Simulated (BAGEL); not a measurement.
**CH5AlClN (SMILES [CH3][Al]([NH2])[Cl]) at HF/3-21G (density fitting with qzvpp-jkfit)**

What is the vertical singlet–triplet gap of CH5AlClN at HF/3-21G (density fitting with qzvpp-jkfit)? 

The results are computed with BAGEL 1.2.2.

3 further runs of the same task are left out: 2 that didn't finish, 1 set aside as unsound or not needed.

## 1. Starting point

CH5AlClN has 9 atoms, charge 0, and is taken as a singlet. As SMILES, `[CH3][Al]([NH2])[Cl]`. The coordinates come from a PBE0-D4/def2-TZVP relaxation.

Bond lengths: C1–Al2 1.937 Å, Al2–N3 1.760 Å, Al2–Cl4 2.107 Å, C1–H5 1.094 Å, C1–H6 1.093 Å, C1–H7 1.094 Å, N3–H8 1.007 Å, N3–H9 1.007 Å. Some angles: C1–Al2–N3 123.8°, C1–Al2–Cl4 120.5°, N3–Al2–Cl4 115.7°, Al2–C1–H5 110.8°, Al2–C1–H6 112.1°, Al2–C1–H7 110.8°, Al2–N3–H8 124.5°, Al2–N3–H9 124.9°, H5–C1–H6 108.0°, H5–C1–H7 106.8°.

## 2. A single-point energy at HF/3-21G (density fitting with qzvpp-jkfit)

Contents of input.json:

```json
{ "bagel": [

{
  "title": "molecule",
  "basis": "3-21g",
  "df_basis": "qzvpp-jkfit",
  "angstrom": true,
  "geometry": [
    { "atom": "C", "xyz": [   -0.205900,    1.361200,   -0.609600 ] },
    { "atom": "Al", "xyz": [   -0.189100,   -0.538400,   -0.232700 ] },
    { "atom": "N", "xyz": [    0.585600,   -1.249700,    1.178300 ] },
    { "atom": "Cl", "xyz": [   -1.131000,   -1.896700,   -1.539000 ] },
    { "atom": "H", "xyz": [    0.272200,    1.571200,   -1.570600 ] },
    { "atom": "H", "xyz": [    0.313700,    1.937600,    0.159600 ] },
    { "atom": "H", "xyz": [   -1.231400,    1.735100,   -0.678200 ] },
    { "atom": "H", "xyz": [    0.601000,   -2.235100,    1.384800 ] },
    { "atom": "H", "xyz": [    1.073600,   -0.731500,    1.890300 ] }
  ]
},
{
  "title": "hf"
},
{
  "title": "print",
  "file": "orbitals.molden",
  "orbitals": true
}

]}
```

The run is started by

```
BAGEL_NUM_THREADS=1 BAGEL input.json > input.out
```

What it wrote:

```text
* using 1 threads per process

  ===============================================================
  ===============================================================

  *** Geometry ***

  { "atom" : "C", "xyz" : [     -0.389095,      2.572295,     -1.151977 ] },
  { "atom" : "Al", "xyz" : [     -0.357347,     -1.017429,     -0.439739 ] },
  { "atom" : "N", "xyz" : [      1.106624,     -2.361591,      2.226664 ] },
  { "atom" : "Cl", "xyz" : [     -2.137280,     -3.584244,     -2.908289 ] },
  { "atom" : "H", "xyz" : [      0.514383,      2.969138,     -2.968004 ] },
  { "atom" : "H", "xyz" : [      0.592807,      3.661533,      0.301600 ] },
  { "atom" : "H", "xyz" : [     -2.327009,      3.278864,     -1.281612 ] },
  { "atom" : "H", "xyz" : [      1.135725,     -4.223727,      2.616893 ] },
  { "atom" : "H", "xyz" : [      2.028810,     -1.382335,      3.572149 ] },

  Number of auxiliary basis functions:      498

  Since a DF basis is specified, we compute 2- and 3-index integrals:
    o Being stored without compression. Storage requirement is 0.012 GB

  Number of basis functions:       54
  Number of electrons      :       48

    * METHOD: MOLECULE                             0.26

  *** RHF ***

  === Nuclear Repulsion ===
   193.5206306874

      * DIIS with orbital gradients will be used.

  === RHF iteration (3-21g) ===
      0       -792.58792709          0.02538655           0.06
      1       -792.69836681          0.01243520           0.06
      2       -792.72894487          0.00143062           0.06
      3       -792.72962633          0.00039367           0.06
      4       -792.72967943          0.00005881           0.06
      5       -792.72968211          0.00001804           0.06
      6       -792.72968231          0.00000714           0.05
      7       -792.72968234          0.00000204           0.05
      8       -792.72968235          0.00000052           0.05
      9       -792.72968235          0.00000021           0.05
     10       -792.72968235          0.00000006           0.06
     11       -792.72968235          0.00000002           0.06
     12       -792.72968235          0.00000000           0.06
    * SCF iteration converged.

    * Permanent dipole moment:
           (   -0.703476,    -0.729342,    -1.027840) a.u.

    * METHOD: HF                                   0.90

    * METHOD: PRINT                                0.01

  ===============================================================
```

Run time: 1.4 s. Hardware: 1 thread of Intel Xeon 6975P-C (Granite Rapids), shared host; peak memory 0.095 GiB.

## 3. The triplet at the same level

Contents of hf.json:

```json
{ "bagel" : [

{
  "title" : "molecule",
  "basis" : "3-21g",
  "df_basis" : "qzvpp-jkfit",
  "angstrom" : "true",
  "geometry" : [
    { "atom" : "C", "xyz" : [      -0.205900,       1.361200,      -0.609600 ] },
    { "atom" : "Al", "xyz" : [      -0.189100,      -0.538400,      -0.232700 ] },
    { "atom" : "N", "xyz" : [       0.585600,      -1.249700,       1.178300 ] },
    { "atom" : "Cl", "xyz" : [      -1.131000,      -1.896700,      -1.539000 ] },
    { "atom" : "H", "xyz" : [       0.272200,       1.571200,      -1.570600 ] },
    { "atom" : "H", "xyz" : [       0.313700,       1.937600,       0.159600 ] },
    { "atom" : "H", "xyz" : [      -1.231400,       1.735100,      -0.678200 ] },
    { "atom" : "H", "xyz" : [       0.601000,      -2.235100,       1.384800 ] },
    { "atom" : "H", "xyz" : [       1.073600,      -0.731500,       1.890300 ] }
  ]
},

{ "title" : "uhf", "nopen" : 2 },

{ "title" : "print", "file" : "orbitals.molden", "orbitals" : "true" }

]}
```

The run is started by

```
BAGEL_NUM_THREADS=1 BAGEL hf.json > hf.out
```

What it wrote:

```text
* using 1 threads per process

  ===============================================================
  ===============================================================

  *** Geometry ***

  { "atom" : "C", "xyz" : [     -0.389095,      2.572295,     -1.151977 ] },
  { "atom" : "Al", "xyz" : [     -0.357347,     -1.017429,     -0.439739 ] },
  { "atom" : "N", "xyz" : [      1.106624,     -2.361591,      2.226664 ] },
  { "atom" : "Cl", "xyz" : [     -2.137280,     -3.584244,     -2.908289 ] },
  { "atom" : "H", "xyz" : [      0.514383,      2.969138,     -2.968004 ] },
  { "atom" : "H", "xyz" : [      0.592807,      3.661533,      0.301600 ] },
  { "atom" : "H", "xyz" : [     -2.327009,      3.278864,     -1.281612 ] },
  { "atom" : "H", "xyz" : [      1.135725,     -4.223727,      2.616893 ] },
  { "atom" : "H", "xyz" : [      2.028810,     -1.382335,      3.572149 ] },

  Number of auxiliary basis functions:      498

  Since a DF basis is specified, we compute 2- and 3-index integrals:
    o Being stored without compression. Storage requirement is 0.012 GB

  Number of basis functions:       54
  Number of electrons      :       48

    * METHOD: MOLECULE                             0.26

  *** Open-shell HF ***

  === Nuclear Repulsion ===
   193.5206306874

      * DIIS with orbital gradients will be used.

  === UHF iteration (3-21g) ===
      0       -792.28441994          0.04842669           0.06
      1       -792.39532212          0.03057802           0.06
      2       -792.42945941          0.02015787           0.06
      3       -792.45051414          0.00173479           0.06
      4       -792.45238921          0.00080284           0.06
      5       -792.45297176          0.00035236           0.08
      6       -792.45313630          0.00014351           0.09
      7       -792.45317707          0.00005804           0.08
      8       -792.45318228          0.00002292           0.09
      9       -792.45318305          0.00001066           0.12
     10       -792.45318325          0.00000560           0.12
     11       -792.45318332          0.00000407           0.11
     12       -792.45318337          0.00000297           0.11
     13       -792.45318339          0.00000218           0.14
     14       -792.45318340          0.00000210           0.14
     15       -792.45318341          0.00000214           0.14
     16       -792.45318339          0.00000197           0.10
     17       -792.45318338          0.00000163           0.10
     18       -792.45318336          0.00000115           0.14
     19       -792.45318336          0.00000070           0.14
     20       -792.45318336          0.00000047           0.14
     21       -792.45318336          0.00000036           0.10
     22       -792.45318336          0.00000030           0.11
     23       -792.45318336          0.00000026           0.14
     24       -792.45318336          0.00000025           0.14
     25       -792.45318336          0.00000026           0.14
     26       -792.45318336          0.00000022           0.11
     27       -792.45318336          0.00000016           0.10
     28       -792.45318336          0.00000009           0.10
     29       -792.45318336          0.00000005           0.10
     30       -792.45318336          0.00000004           0.10
     31       -792.45318336          0.00000002           0.10
     32       -792.45318336          0.00000001           0.07
     33       -792.45318336          0.00000001           0.06
     34       -792.45318336          0.00000001           0.06
     35       -792.45318336          0.00000001           0.09
     36       -792.45318336          0.00000001           0.09
     37       -792.45318336          0.00000001           0.10
    * SCF iteration converged.

    * S^2 (UHF) is 2.0155

    * Permanent dipole moment:
           (   -0.810820,    -1.991764,    -0.978045) a.u.

    * METHOD: UHF                                  3.99

    * METHOD: PRINT                                0.00

  ===============================================================
```

It took 4.5 s on 1 thread of Intel Xeon 6975P-C (Granite Rapids), shared host; peak memory 0.095 GiB.

## 4. What came out

Level: HF/3-21G (density fitting with qzvpp-jkfit).

```
                                        quantity          value
                           singlet: total energy  -792.72968 Eh
                          singlet: dipole moment         3.67 D
                            singlet: HOMO energy      -10.90 eV
                            singlet: LUMO energy        2.97 eV
                          singlet: HOMO–LUMO gap       13.88 eV
                           triplet: total energy  -792.45318 Eh
                          triplet: dipole moment         6.00 D
                                   triplet: ⟨S²⟩          2.015
vertical energy of the triplet above the singlet       7.524 eV
```

In words: At this shape the triplet lies 7.52 eV (726 kJ/mol) above the singlet.
